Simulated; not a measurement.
# MgCl3: a trial structure relaxed, part 3 of 3

The task: take a trial cell of MgCl3 to zero force and stress.

DFT PBE, scalar-relativistic, plane waves, PAW. Earlier steps stand in the parts before.

## (4) Final relaxation

The end of the coarse run is made exact in the group found at a tolerance of 0.06 Å and reduced to its primitive cell.

input.yaml

```yaml
crystal:
  lattice:
    - [-4.8500630829, 4.8500630829, 2.5226933199]
    - [4.8500630829, -4.8500630829, 2.5226933199]
    - [4.8500630829, 4.8500630829, -2.5226933199]
  atoms:
    - { symbol: Mg, position: [0.75, 0.25, 0.5] }
    - { symbol: Mg, position: [0.0, 0.0, 0.0] }
    - { symbol: Cl, position: [0.25, 0.75, 0.5] }
    - { symbol: Cl, position: [0.375, 0.125, 0.25] }
    - { symbol: Cl, position: [0.875, 0.125, 0.75] }
    - { symbol: Cl, position: [0.875, 0.625, 0.75] }
    - { symbol: Cl, position: [0.875, 0.125, 0.25] }
    - { symbol: Cl, position: [0.5, 0.5, 0.0] }
basis:
  ecutwfc: 420
kpoints:
  mp_grid: { grid: [8, 8, 8] }
hamiltonian:
  xc: pbe
scf:
  occupations: { method: gaussian, width: 0.1 }
output:
  forces: true
  stress: true
  eigenvalues: true
  write_density: true
  write_potential: true
  elf: true
  volumetric_format: npy
relax:
  adjacent_minimum: "off"
  f_tol: 0.01
  max_steps: 80
  cell: { stress_tol: 0.05 }
```

Launch:

```bash
dft run input.yaml --threads 1 --pin off --max-ram 2560MiB --backend cpu --events-out ev --progress --plain --runs-dir out
```

Standard output:

```text
Warning: RAYON_NUM_THREADS=1 ignored (pool sized by the plan → 1); use --threads N
Engine: dft, aarch64-unknown-linux-gnu
Pseudopotentials: kind: paw
Pseudopotential: Mg, paw, valence charge 10, recommended cutoff 420 eV (normal), Mg.paw
Pseudopotential: Cl, paw, valence charge 7, recommended cutoff 420 eV (normal), Cl.paw
Functional definition: PBE
  parameter kappa = 0.804
  parameter beta = 0.06672455060314922
  exchange = pbe_x(kappa = kappa, mu = beta*pi^2/3)
  correlation = pbe_c(beta = beta)
Crystal: 8 atoms, lattice volume = 237.366 Å³
Basis set: ecut = 420 eV, 4645 PW (Γ), exchange–correlation on 100×100×100 points (8 copies of the dense FFT grid, shifted against one another)
Bands: 39, of which v1, the nominal top of the filled ones, is band 31 counted from 1 (30 counted from 0)
Symmetry: 16 space group operations
Space group: I41/amd (ITA 141), of the structure as read, at distance tolerance 6.2e-5 Å
k-points: 59 of 512
Non-local potential: Mg, projectors of the file, l = 0: 3, l = 1: 2, l = 2: 1
Non-local potential: Cl, projectors of the file, l = 0: 2, l = 1: 2, l = 2: 2
PAW form: soft (Blöchl's): semilocal exchange-correlation on the pseudo side does not see the compensation charge
PAW one-centre angular grid: Mg, 110 points (default); XC on 64 Gauss nodes
PAW one-centre angular grid: Cl, 110 points (default); XC on 64 Gauss nodes
Initial density: superposition of atomic densities (neutral atoms: chi_scale 0, normalization atom), corrected by the library's trained network
Initial wavefunctions: pseudopotential atomic-orbital guess
Functional: x = pbe(κ = 0.804, μ = 0.2195149727645171), c = pbe(β = 0.06672455060314922)
SCF iter   1: F=—  HF=-10332.975782 eV  |F-HF|=—  |Δ(HF+E_count)|=         —  Δρ=2.40e-3  dr2=1.22e-2  ethr=1.77e-3  ⟨swp⟩=9.4  Hψ=11356  notcnv=0  defer=54
preconditioner: auto → LDOS  [metal: Δε(μ)=0.002 eV  Ē_g=11.435 eV  σ=0.100 eV  W_gap=0.01  n_scr=44 (ndim 8)  ℏωp=16.3 eV  f_vac=0.213  D(μ)=12.74/eV (n_scr^D=126)  β→1.0]
SCF iter   2: F=—  HF=-10332.970899 eV  |F-HF|=—  |Δ(HF+E_count)|=   4.88e-3  Δρ=8.32e-4  dr2=3.51e-3  ethr=1.96e-5  ⟨swp⟩=2.0  Hψ=4299  notcnv=0  defer=122
SCF iter   3: F=—  HF=-10332.970757 eV  |F-HF|=—  |Δ(HF+E_count)|=   1.42e-4  Δρ=6.24e-4  dr2=2.05e-3  ethr=5.66e-6  ⟨swp⟩=1.0  Hψ=2174  notcnv=0  defer=122
SCF iter   4: F=—  HF=-10332.970531 eV  |F-HF|=—  |Δ(HF+E_count)|=   2.26e-4  Δρ=4.30e-4  dr2=9.90e-4  ethr=3.31e-6  ⟨swp⟩=1.0  Hψ=2174  notcnv=0  defer=122
SCF iter   5: F=—  HF=-10332.970301 eV  |F-HF|=—  |Δ(HF+E_count)|=   2.30e-4  Δρ=1.30e-4  dr2=6.60e-5  ethr=1.60e-6  ⟨swp⟩=2.5  Hψ=3928  notcnv=0  defer=122
SCF iter   6: F=—  HF=-10332.970366 eV  |F-HF|=—  |Δ(HF+E_count)|=   6.47e-5  Δρ=2.07e-5  dr2=7.98e-7  ethr=1.06e-7  ⟨swp⟩=2.3  Hψ=3737  notcnv=0  defer=122
SCF iter   7: F=-10332.970366 eV  HF=-10332.970366 eV  |F-HF|=1.17e-8  |Δ(HF+E_count)|=   6.40e-7  Δρ=2.54e-6  dr2=1.38e-8  ethr=1.61e-10  ⟨swp⟩=13.9  Hψ=18827  notcnv=0
SCF 1 converged in 7 iterations: F = -10332.970366 eV  dr2 = 1.38e-8
relax step   1: F+E_penalty+E_count = -10332.97036649 eV  Δ(F+E_penalty+E_count) = +0.000e0 eV  max|allowed force component| = 1.681e-18 eV/Å  Δτ_max = 0.0000 Å  P = +0.073 GPa  Ω = 237.366 Å³  (7 SCF iters, dr2 threshold 1.00e-7 eV, accepted)
Crystal: 8 atoms, lattice volume = 237.776 Å³
Basis set: ecut = 420 eV, 4677 PW (Γ), exchange–correlation on 100×100×100 points (8 copies of the dense FFT grid, shifted against one another)
Initial density: handed on by an earlier stage of this run
Initial wavefunctions: those handed on with the density
iter 1 solved again at ethr=3.76e-8 eV; its pass at ethr=3.10e-3 eV (dr2=2.33e-5 eV) is discarded
SCF iter   1: F=—  HF=-10332.970539 eV  |F-HF|=—  |Δ(HF+E_count)|=         —  Δρ=6.61e-5  dr2=2.44e-5  ethr=3.76e-8  ⟨swp⟩=2.0  Hψ=9768  notcnv=0
preconditioner: auto → LDOS  [metal: Δε(μ)=0.001 eV  Ē_g=11.453 eV  σ=0.100 eV  W_gap=0.00  n_scr=44 (ndim 8)  ℏωp=16.3 eV  f_vac=0.214  D(μ)=13.07/eV (n_scr^D=126)  β→1.0]
SCF iter   2: F=—  HF=-10332.970505 eV  |F-HF|=—  |Δ(HF+E_count)|=   3.45e-5  Δρ=3.18e-5  dr2=1.89e-6  ethr=3.76e-8  ⟨swp⟩=2.0  Hψ=3980  notcnv=0
SCF iter   3: F=—  HF=-10332.970504 eV  |F-HF|=—  |Δ(HF+E_count)|=   3.68e-7  Δρ=1.27e-5  dr2=5.72e-7  ethr=3.05e-9  ⟨swp⟩=2.0  Hψ=3530  notcnv=0
SCF iter   4: F=—  HF=-10332.970504 eV  |F-HF|=—  |Δ(HF+E_count)|=   5.72e-8  Δρ=8.44e-6  dr2=3.78e-7  ethr=9.23e-10  ⟨swp⟩=2.0  Hψ=2657  notcnv=0
SCF iter   5: F=—  HF=-10332.970504 eV  |F-HF|=—  |Δ(HF+E_count)|=   4.56e-8  Δρ=5.57e-6  dr2=1.67e-7  ethr=6.10e-10  ⟨swp⟩=1.0  Hψ=2301  notcnv=0
SCF iter   6: F=-10332.970504 eV  HF=-10332.970504 eV  |F-HF|=1.08e-8  |Δ(HF+E_count)|=   3.60e-8  Δρ=1.85e-6  dr2=1.38e-8  ethr=4.75e-11  ⟨swp⟩=7.4  Hψ=14664  notcnv=0
SCF 2 converged in 6 iterations: F = -10332.970504 eV  dr2 = 1.38e-8
relax step   2: F+E_penalty+E_count = -10332.97050410 eV  Δ(F+E_penalty+E_count) = -1.376e-4 eV  max|allowed force component| = 1.382e-18 eV/Å  Δτ_max = 0.0000 Å  P = +0.024 GPa  Ω = 237.776 Å³  energy of the carried Pulay correction = -4.609e-6 eV  (6 SCF iters, dr2 threshold 2.95e-8 eV, accepted)
Initial wavefunctions: pseudopotential atomic-orbital guess (no wavefunctions were taken with the density)
iter 1 solved again at ethr=2.57e-7 eV; its pass at ethr=3.10e-3 eV (dr2=1.59e-4 eV) is discarded
SCF iter   1: F=—  HF=-10332.970438 eV  |F-HF|=—  |Δ(HF+E_count)|=         —  Δρ=2.18e-6  dr2=1.41e-8  ethr=2.57e-7  ⟨swp⟩=3.0  Hψ=17221  notcnv=0
eigensolver tolerance schedule: the retry pair's looser diagonalisation over-reported the residual by 11305.13 of it (diagonalisation noise at 14.70 of the residual, at the tolerance the schedule requests for it); recorded, not acted on — ethr = c·dr2/N_el stays at c = 1.0e-1
preconditioner: auto → LDOS  [metal: Δε(μ)=0.001 eV  Ē_g=11.453 eV  σ=0.100 eV  W_gap=0.00  n_scr=44 (ndim 8)  ℏωp=16.3 eV  f_vac=0.213  D(μ)=13.06/eV (n_scr^D=126)  β→1.0]
SCF iter   2: F=—  HF=-10332.970509 eV  |F-HF|=—  |Δ(HF+E_count)|=   7.06e-5  Δρ=1.40e-6  dr2=8.81e-9  ethr=2.27e-11  ⟨swp⟩=3.1  Hψ=5052  notcnv=0
SCF iter   3: F=—  HF=-10332.970509 eV  |F-HF|=—  |Δ(HF+E_count)|=  6.37e-10  Δρ=1.03e-6  dr2=5.99e-9  ethr=1.42e-11  ⟨swp⟩=1.0  Hψ=2301  notcnv=0
SCF iter   4: F=—  HF=-10332.970509 eV  |F-HF|=—  |Δ(HF+E_count)|=   1.39e-9  Δρ=5.44e-7  dr2=9.84e-10  ethr=9.67e-12  ⟨swp⟩=1.1  Hψ=2308  notcnv=0
SCF iter   5: F=—  HF=-10332.970509 eV  |F-HF|=—  |Δ(HF+E_count)|=  8.55e-11  Δρ=1.96e-7  dr2=1.78e-10  ethr=1.59e-12  ⟨swp⟩=1.4  Hψ=2745  notcnv=0
SCF iter   6: F=-10332.970509 eV  HF=-10332.970509 eV  |F-HF|=1.82e-12  |Δ(HF+E_count)|=  2.73e-11  Δρ=5.36e-8  dr2=6.79e-12  ethr=1.00e-12  ⟨swp⟩=9.1  Hψ=12665  notcnv=0
SCF 3 converged in 6 iterations: F = -10332.970509 eV  dr2 = 6.79e-12
relax step   3: F+E_penalty+E_count = -10332.97050856 eV  Δ(F+E_penalty+E_count) = -4.462e-6 eV  max|allowed force component| = 5.014e-18 eV/Å  Δτ_max = 0.0000 Å  P = +0.024 GPa  Ω = 237.776 Å³  stress off target by 4.80e-2 GPa  SCF on the basis re-selected at this cell (its energy is not comparable with the rows above)  (6 SCF iters)
basis re-selected at this cell: Δ(F+E_penalty+E_count) = -4.462e-6 eV, ΔP = +0.000 GPa vs the last step (what re-selecting the basis moved, of the pressure what is left beyond the Pulay correction that the steps carried, after the strain that the cell walked since its last selection, with what the two solves' SCF thresholds leave and, on support functions, any second-order correction that the steps lacked; it is no measure of the basis error at this ecutwfc). This SCF's stress stands 4.80e-2 GPa from its target on what of the cell is left free (relax.cell.stress_tol is 5.00e-2 GPa) and its largest allowed force component is 5.01e-18 eV/Å (relax.f_tol is 1.00e-2 eV/Å): within both
SCF converged after 6 iterations
Free energy (F): -10332.970509 eV
Harris-Foulkes:  -10332.970509 eV  (|F-HF|=1.82e-12)
Internal energy: -10332.905207 eV  (E = F + TS)
E sigma→0 (E₀):  -10332.937858 eV
Entropy (-TS):   -0.065301 eV (-8.163 meV/atom)
Fermi energy:    0.013891 eV
--- Per-component energies (eV) ---
  E_band       = -1009.312618
  E_kinetic    = 1115.224357
  E_local      = -5997.441832  (includes V_loc(G=0)·N_el)
  E_nonlocal   = 361.401034
  E_hartree    = 2176.419929
  E_xc         = -697.449439
  E_vxc        = -802.325634  (∫ρ·V_xc dr)
  E_paw        = -4541.099932  (= ΣΔE_a)
  E_vpaw       = -39.011050  (= ΣTr[D̂ρ^β])
  E_aug_tail   = 0.000539  (compensation charges beyond the density's cutoff)
  E_ewald      = -2749.959864
  E_smearing   = -0.065301  (= −TS)
  E_closure    = -0.000000  (closes the sum)
  Σ components = -10332.970509   (vs F -10332.970509, Δ=0.00e0)
--- Forces (eV/Å), atoms counted from 1 ---
  atom   1  Mg    -0.00000000     0.00000000     0.00000000
  atom   2  Mg    -0.00000000    -0.00000000     0.00000000
  atom   3  Cl    -0.00000000     0.00000000     0.00000000
  atom   4  Cl     0.00000000    -0.00000000    -0.00000000
  atom   5  Cl     0.00000000     0.00000000     0.00000000
  atom   6  Cl     0.00000000     0.00000000     0.00000000
  atom   7  Cl     0.00000000     0.00000000     0.00000000
  atom   8  Cl     0.00000000     0.00000000     0.00000000
  max |Σ_I F_I| component: 2.60e-18 eV/Å
--- Stress (GPa, compression-positive) ---
        0.011710       0.000000       0.000000
        0.000000       0.011710       0.000000
        0.000000      -0.000000       0.047953
  P = ⅓ Tr σ = 0.0238 GPa (0.238 kbar)
--- Band table (eV; the first three rows and the last of 59) ---
  k-point 0: bands = ["-74.4378", "-74.4378", "-41.1980", "-41.1980", "-41.1893", "-41.1893", "-41.1892", "-41.1892", "-14.1157", "-13.6973", "-13.1963", "-13.1963", "-13.0096", "-12.9397", "-3.5861", "-3.5370", "-3.0643", "-3.0643", "-2.6894", "-1.7532", "-1.7532", "-1.7444", "-1.4972", "-1.4972", "-1.1643", "-0.8262", "-0.6465", "-0.6465", "-0.1967", "-0.1507", "0.0347", "0.0347", "3.9961", "6.5995", "7.2606", "7.2606", "7.9918", "8.5615", "8.9435"]
  k-point 1: bands = ["-74.4378", "-74.4378", "-41.1980", "-41.1980", "-41.1893", "-41.1893", "-41.1892", "-41.1892", "-14.1034", "-13.7210", "-13.1895", "-13.1791", "-13.0170", "-12.9461", "-3.5552", "-3.5261", "-3.1036", "-3.0715", "-2.6291", "-1.7544", "-1.7432", "-1.7228", "-1.5306", "-1.5007", "-1.1869", "-0.7891", "-0.7221", "-0.6369", "-0.2027", "-0.1729", "0.0035", "0.0238", "4.1188", "6.6810", "7.1576", "7.3484", "7.8184", "8.5592", "9.0244"]
  k-point 2: bands = ["-74.4378", "-74.4378", "-41.1980", "-41.1980", "-41.1893", "-41.1893", "-41.1892", "-41.1892", "-14.0676", "-13.7813", "-13.1700", "-13.1372", "-13.0380", "-12.9652", "-3.4937", "-3.4707", "-3.1880", "-3.0971", "-2.4792", "-1.7557", "-1.7384", "-1.6420", "-1.6367", "-1.4994", "-1.2460", "-0.9129", "-0.6871", "-0.6067", "-0.2734", "-0.1704", "-0.0852", "-0.0068", "4.4557", "6.7296", "6.9133", "7.5830", "7.7633", "8.5301", "9.0823"]
  k-point 58: bands = ["-74.4378", "-74.4378", "-41.1980", "-41.1980", "-41.1893", "-41.1893", "-41.1892", "-41.1892", "-13.9172", "-13.9172", "-13.2024", "-13.2024", "-12.9669", "-12.9669", "-3.3788", "-3.3788", "-2.9238", "-2.9238", "-2.2942", "-2.2942", "-1.7222", "-1.7222", "-1.6344", "-1.6344", "-0.9453", "-0.9453", "-0.7702", "-0.7702", "-0.5300", "-0.5300", "-0.0805", "-0.0805", "6.0120", "6.0120", "7.9604", "7.9604", "8.3089", "8.3089", "9.1345"]
--- Relaxed structure (2 steps of the walk, 2 accepted, 1 SCFs on fresh bases) ---
  F+E_penalty+E_count = -10332.97050856 eV   max|allowed force component| = 5.014e-18 eV/Å   (the final SCF, on the basis selected at the relaxed cell)
  cell:  # Å, volume = 237.7765 Å³
    - [-4.852189503262226, 4.852189503262226, 2.524837490839943]
    - [4.852189503262226, -4.852189503262226, 2.524837490839943]
    - [4.852189503262226, 4.852189503262226, -2.524837490839943]
  atoms:
    - { symbol: Mg, position: [0.75, 0.25, 0.5] }
    - { symbol: Mg, position: [-3.928509087567858e-37, 8.577618660808202e-37, 1.657789027110315e-36] }
    - { symbol: Cl, position: [0.25, 0.75, 0.5] }
    - { symbol: Cl, position: [0.375, 0.125, 0.25] }
    - { symbol: Cl, position: [0.875, 0.125, 0.75] }
    - { symbol: Cl, position: [0.875, 0.625, 0.75] }
    - { symbol: Cl, position: [0.875, 0.125, 0.25] }
    - { symbol: Cl, position: [0.5, 0.5, -5.138176516774661e-37] }
```

It took 83 s on 1 thread of Arm Neoverse V2, shared host; peak memory 0.69 GiB.

Relaxation path:

```csv
step,energy from step 1 (eV/cell),largest force component (eV/Å),pressure (GPa),volume (Å³)
1,0.0000,0.0000,0.07,237.37
2,-0.0001,0.0000,0.02,237.78
3,-0.0001,0.0000,0.02,237.78
```

Step 1 is the start. Step 3 repeats the geometry before it on a plane-wave basis chosen anew for that cell, so its energy need not be comparable with the rows above.

Lengths and angles in the start's conventional setting:

|  | before | after | change |
| --- | --- | --- | --- |
| a (Å) | 9.700 | 9.704 | 0.0 % |
| b (Å) | 9.700 | 9.704 | 0.0 % |
| c (Å) | 5.045 | 5.050 | +0.1 % |
| volume (Å³/atom) | 29.67 | 29.72 | +0.2 % |
| shortest distance (Å) | 2.506 | 2.507 | 0.0 % |
| space group (0.01 Å) | I4_1/amd | I4_1/amd | same |

The run keeps the 16 symmetry operations of the start, so it could not have lowered the symmetry.

The maps below are laid out on this run's own conventional cell (a, b, c = 9.704, 9.704, 5.050 Å).

Density in a lattice plane of the grid's cell (edges 9.70 and 5.05 Å, at 0.000 of the third edge), which holds Mg and Cl.

Ten even steps from '0' (-0.17 e/Å³) to '9' (31.44 e/Å³):
```
100000000000000000000000
000000000001610000000000
000000000001610000000000
000000000000000000000000
000000000000000000000000
000000000000000000000000
000000000000000000000000
000000000000000000000000
100000000000000000000000
930000000000000000000003
```
Columns run along the first of these edges and rows up along the second, over one cell in 24 and 10 even steps from the bottom left corner. Atoms in the plane (fractional): Mg at (0.50, 0.75), Mg at (0.00, 0.00), Cl at (0.50, 0.25), Cl at (0.75, 0.88), Cl at (0.25, 0.88), Cl at (0.00, 0.50).

ELF in the same plane.

Ten even steps from ' ' (0.00) to '@' (0.88):
```
==--  ##@@##--##@@##    ..    ##@@##--##@@##  --
......++@@%%##@@@@**  ==--==  **@@@@##%%@@++....
@@%%==..++@@@@@@%%--  ==--==  --%%@@@@@@++..==%%
%%@@@@--  --**++--      ..      ::++**--  --@@@@
::##@@##..          ==**##**==          ..##@@##
%%@@@@##::      ..++@@@@@@@@@@++..      ::##@@@@
@@@@##--        ::%%@@%%++%%@@##::        --##@@
......    ::::..  **@@%%++%%@@**  ..::::    ....
==--  ..**%%%%##::..##@@@@@@##..::##%%%%**..  --
..==..++@@@@@@@@%%::..++##++..::%%@@@@@@@@++..==
```
Columns run along the first of these edges and rows up along the second, over one cell in 24 and 10 even steps from the bottom left corner. Atoms in the plane (fractional): Mg at (0.50, 0.75), Mg at (0.00, 0.00), Cl at (0.50, 0.25), Cl at (0.75, 0.88), Cl at (0.25, 0.88), Cl at (0.00, 0.50).

Both are smooth fields of the valence electrons: close to the nuclei they are not physical.

Outside the cores ELF peaks at 0.90 in the shell around Cl, 0.8 Å from Cl.

## (5) Changing settings: xc lda, eigensolver.kind davidson

input.yaml

```yaml
crystal:
  lattice:
    - [-4.8521895033, 4.8521895033, 2.5248374908]
    - [4.8521895033, -4.8521895033, 2.5248374908]
    - [4.8521895033, 4.8521895033, -2.5248374908]
  atoms:
    - { symbol: Mg, position: [0.75, 0.25, 0.5] }
    - { symbol: Mg, position: [0.0, 0.0, 0.0] }
    - { symbol: Cl, position: [0.25, 0.75, 0.5] }
    - { symbol: Cl, position: [0.375, 0.125, 0.25] }
    - { symbol: Cl, position: [0.875, 0.125, 0.75] }
    - { symbol: Cl, position: [0.875, 0.625, 0.75] }
    - { symbol: Cl, position: [0.875, 0.125, 0.25] }
    - { symbol: Cl, position: [0.5, 0.5, 0.0] }
basis:
  ecutwfc: 420
kpoints:
  mp_grid: { grid: [8, 8, 8] }
hamiltonian:
  xc: lda
scf:
  occupations: { method: gaussian, width: 0.1 }
  eigensolver: { kind: davidson }
output:
  forces: true
  eigenvalues: true
  stress: true
```

Launch:

```bash
dft run input.yaml --threads 1 --pin off --max-ram 2560MiB --backend cpu --events-out ev --progress --plain --runs-dir out
```

Standard output (excerpt; [...] marks lines left out):

```text
Warning: RAYON_NUM_THREADS=1 ignored (pool sized by the plan → 1); use --threads N
[...]
[... 3 set-up lines as earlier in the session ...]
Functional definition: SPW92
[...]
Crystal: 8 atoms, lattice volume = 237.776 Å³
Basis set: ecut = 420 eV, 4677 PW (Γ)
[...]
  atom   5  Cl    -0.00000000     0.00000000    -0.00000000
  atom   6  Cl     0.00000000    -0.00000000    -0.00000000
  atom   7  Cl    -0.00000000     0.00000000     0.00000000
  atom   8  Cl    -0.00000000     0.00000000    -0.00000000
[...]
--- Stress (GPa, compression-positive) ---
       -2.555230       0.000000       0.000000
        0.000000      -2.555230      -0.000000
        0.000000      -0.000000      -2.695614
  P = ⅓ Tr σ = -2.6020 GPa (-26.020 kbar)
--- Band table (eV; the first three rows and the last of 59) ---
[...]
```

Wall time 36 s (1 thread of Arm Neoverse V2, shared host); peak memory 0.57 GiB.

| run | ending | energy change | pressure (GPa) | gap (eV) | force (eV/Å) | cycles | time |
| --- | --- | --- | --- | --- | --- | --- | --- |
| step 4 | converged | - | 0.0 | 0.00 | 0.00 | - | 83 s |
| variant | converged | not comparable | -2.6 | 0.00 | 0.00 | 8 | 36 s |

After a change of functional the difference of the totals has no physical meaning; the pressure goes from 0.0 to -2.6 GPa. At this fixed cell a lower pressure means that this functional prefers a smaller volume than the reference.

## (6) Summary of results

This closing draws on all 3 parts. Changes of volume or cell count from the first structure of part 1.

| quantity | value |
| --- | --- |
| symmetry at the end (tolerance 0.05 Å) | space group I4_1/amd (No. 141) |
| conventional cell | a = 9.704 Å, b = 9.704 Å, c = 5.050 Å, α = 90.00°, β = 90.00°, γ = 90.00° |
| volume | 29.72 Å³/atom |
| energy over the elements (uncorrected; H, N, O, F and Cl as molecules) | -1.08 eV/atom |
| gap on the mesh | none (metal) |

The symmetry goes from space group I-4m2 (No. 119) to space group I4_1/amd (No. 141), and the volume per atom grows by 10.2 % from the first guess. It lies below the elements, which doesn't yet make it stable: competing phases were not computed in this session. No finished test with a distortion of lower symmetry is shown, so the end may be a saddle point. The final runs have no spin polarisation, so no magnetic state was tried and one may lie lower.
